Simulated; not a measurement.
# AlCo: the cost of one run

Computed with an electronic-structure code (DFT r2SCAN, scalar-relativistic, plane waves, PAW, unless a step's input says otherwise).

1 further run of the same task is left out (it didn't finish).

### 1 Starting point

Symmetry: P6_3/mmc, No. 194, hexagonal system. The conventional cell has a = 3.266 Å, b = 3.266 Å, c = 4.665 Å, α = 90.00°, β = 90.00°, γ = 120.00°. Around Al (site symmetry -3m) lie 6 Co at 2.22 Å and 2 Al at 2.33 Å. Co (site symmetry -6m2) has 6 Al at 2.22 Å as nearest neighbours.

Structure file:

```cif
data_structure
_symmetry_space_group_name_H-M 'P6_3/mmc'
_symmetry_Int_Tables_number 194
_cell_length_a 3.2656
_cell_length_b 3.2656
_cell_length_c 4.6651
_cell_angle_alpha 90.000
_cell_angle_beta 90.000
_cell_angle_gamma 120.000
_cell_volume 43.08
loop_
_atom_site_label
_atom_site_type_symbol
_atom_site_symmetry_multiplicity
_atom_site_Wyckoff_symbol
_atom_site_fract_x
_atom_site_fract_y
_atom_site_fract_z
_atom_site_occupancy
Al1 Al 2 a 0.00000 0.00000 0.00000 1
Co1 Co 2 c 0.33333 0.66667 0.25000 1
```

This is candidate A: nickel arsenide type (P6_3/mmc, No. 194).

(A quick probe on a coarse mesh, which set the mesh and smearing, is not shown.)

### 3 Coarse relaxation (candidate A)

File input.yaml:

```yaml
crystal:
  lattice:
    - [3.2655560393, 0.0, 0.0]
    - [-1.6327780196, 2.8280544875, 0.0]
    - [0.0, 0.0, 4.6650804473]
  atoms:
    - { symbol: Al, position: [0.0, 0.0, 0.0] }
    - { symbol: Al, position: [0.0, 0.0, 0.5] }
    - { symbol: Co, position: [0.3333333333, 0.6666666667, 0.25] }
    - { symbol: Co, position: [0.6666666667, 0.3333333333, 0.75] }
basis:
  ecutwfc: 500
kpoints:
  mp_grid: { grid: [6, 6, 4] }
hamiltonian:
  xc: r2scan
scf:
  occupations: { method: gaussian, width: 0.1 }
  lower_state_search: "off"
output:
  forces: true
  stress: true
  eigenvalues: true
relax:
  adjacent_minimum: "off"
  f_tol: 0.04
  max_steps: 70
  cell: { stress_tol: 0.4 }
```

Launch:

```sh
dft run input.yaml --threads 1 --pin off --max-ram 3072MiB --backend cpu --events-out ev --progress --plain --runs-dir out
```

Q: Estimate wall time and peak memory on 1 thread of Arm Neoverse V2, shared host.

About 25 s, with a peak of 0.46 GiB.
